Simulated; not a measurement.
# C5H12 (neopentane) at CCSD/6-31G(d) (spherical functions)

What is the electronic atomisation energy of C5H12 (neopentane) at CCSD/6-31G* (spherical functions)? 

Program for the calculation: unnamed code.

34 further runs of the same task are left out: 1 that didn't finish, 33 set aside as unsound or not needed. Runs told in other sessions of the task aren't counted.

## 1. The molecule

The species is C5H12 (17 atoms), meant as a singlet with charge 0. SMILES: `CC(C)(C)C`. Geometry: relaxed at PBE0-D4/def2-TZVP.

Bond lengths: C1–C2 1.526 Å, C2–C3 1.526 Å, C2–C4 1.526 Å, C2–C5 1.526 Å, C1–H6 1.094 Å, C1–H7 1.094 Å, C1–H8 1.094 Å, C3–H9 1.094 Å, C3–H10 1.094 Å, C3–H11 1.094 Å, C4–H12 1.094 Å, C4–H13 1.094 Å, C4–H14 1.094 Å, C5–H15 1.094 Å, C5–H16 1.094 Å, C5–H17 1.094 Å. Some angles: C1–C2–C3 109.5°, C1–C2–C4 109.5°, C1–C2–C5 109.5°, C3–C2–C4 109.5°, C3–C2–C5 109.5°, C4–C2–C5 109.5°, C2–C1–H6 111.1°, C2–C1–H7 111.0°, C2–C1–H8 111.0°, C2–C3–H9 111.0°.

## 2. The energy at CCSD/6-31G(d) (spherical functions)

File in.yaml:

```yaml
crystal:
  periodic: [false, false, false]
  atoms:
    - {symbol: C, position_ang: [-0.374850, 0.301000, -1.448340]}
    - {symbol: C, position_ang: [0.000010, 0.000010, 0.000010]}
    - {symbol: C, position_ang: [1.416690, 0.497480, 0.272700]}
    - {symbol: C, position_ang: [-0.065370, -1.505630, 0.240090]}
    - {symbol: C, position_ang: [-0.976470, 0.707160, 0.935560]}
    - {symbol: H, position_ang: [-0.335080, 1.375390, -1.649300]}
    - {symbol: H, position_ang: [0.309310, -0.195420, -2.142440]}
    - {symbol: H, position_ang: [-1.388230, -0.044570, -1.671780]}
    - {symbol: H, position_ang: [1.712660, 0.293430, 1.305680]}
    - {symbol: H, position_ang: [1.492470, 1.576250, 0.109120]}
    - {symbol: H, position_ang: [2.138940, 0.006940, -0.386100]}
    - {symbol: H, position_ang: [0.198330, -1.750550, 1.272920]}
    - {symbol: H, position_ang: [0.626640, -2.038770, -0.418060]}
    - {symbol: H, position_ang: [-1.071600, -1.890270, 0.050780]}
    - {symbol: H, position_ang: [-0.730840, 0.508630, 1.982710]}
    - {symbol: H, position_ang: [-2.001950, 0.368790, 0.761790]}
    - {symbol: H, position_ang: [-0.950670, 1.790140, 0.784670]}
basis:
  gaussian:
    orbitals: 6-31G_st_-spherical.json
accuracy: high
correlation:
  method: ccsd
  frozen_orbitals: {C: 1, H: 0}
scf:
  omitted_lower_state_checks: [cluster_reference, increment]
```

The basis set 6-31G* is read from a file made from the Basis Set Exchange's data (not shown).

Started as:

```sh
$ dft run in.yaml --threads 1 --pin off --max-ram 3480MiB --events-out events.jsonl --progress --plain --runs-dir runs
```

Standard output:

```text
Warning: RAYON_NUM_THREADS=1 ignored (pool sized by the plan → 1); use --threads N
[... 11 lines left out ...]
5 core orbitals not correlated: weight in the atoms' cores, before any rotation towards them, 1.000 or more for the frozen orbitals, at most 0.000 for the correlated occupied ones
[... 19 lines left out ...]
Total energy: -5362.24579055 eV, -197.0588981421 hartree
Checks for a lower state left out: cluster_reference, increment
```

It took 32 s on 1 thread of Arm Neoverse V2, shared host; peak memory 0.73 GiB.

## 3. The C atom

File in.yaml:

```yaml
crystal:
  periodic: [false, false, false]
  atoms:
    - symbol: C
      position_ang: [0.000000, 0.000000, 0.000000]
basis:
  gaussian: {orbitals: 6-31G_st_-spherical.json}
magnetization: {spin_polarized: true, initial_magnetization: 2}
correlation: {method: ccsd, frozen_orbitals: {C: 1}}
accuracy: high
scf: {omitted_lower_state_checks: [cluster_reference, increment]}
```

The basis set 6-31G* is read from a file made from the Basis Set Exchange's data (not shown).

Run the same way, it converges to -37.75036 Eh (log not shown).

## 4. The H atom: a single-point energy at UHF/6-31G(d) (spherical functions)

File run.yaml:

```yaml
basis:
  gaussian:
    orbitals: "6-31G*"
crystal:
  periodic: [false, false, false]
  atoms:
    - {symbol: H, position_ang: [0.000000, 0.000000, 0.000000]}
magnetization:
  spin_polarized: true
  initial_magnetization: 1
hamiltonian:
  xc: hf
accuracy: high
```

Run the same way, it converges to -0.49823 Eh (log not shown).

## 5. Outcome

Level: CCSD/6-31G* (spherical functions), 5 core orbitals frozen.

| quantity | value |
| --- | --- |
| molecule: total energy | -197.05890 Eh |
| molecule: correlation energy (5 core orbitals frozen) | -726.8 mEh |
| molecule: T1 diagnostic | 0.008 |
| C atom: total energy | -37.75036 Eh |
| C atom: correlation energy (1 core orbital frozen) | -69.8 mEh |
| C atom: ⟨S²⟩ of the reference determinant | 2.005 |
| C atom: T1 diagnostic | 0.006 |
| H atom: total energy | -0.49823 Eh |
| H atom: ⟨S²⟩ | 0.750 |
| electronic atomisation energy | 63.357 eV |

In words: Taking the molecule apart into free atoms costs 63.36 eV (1461 kcal/mol), before zero-point energy and without spin-orbit coupling.
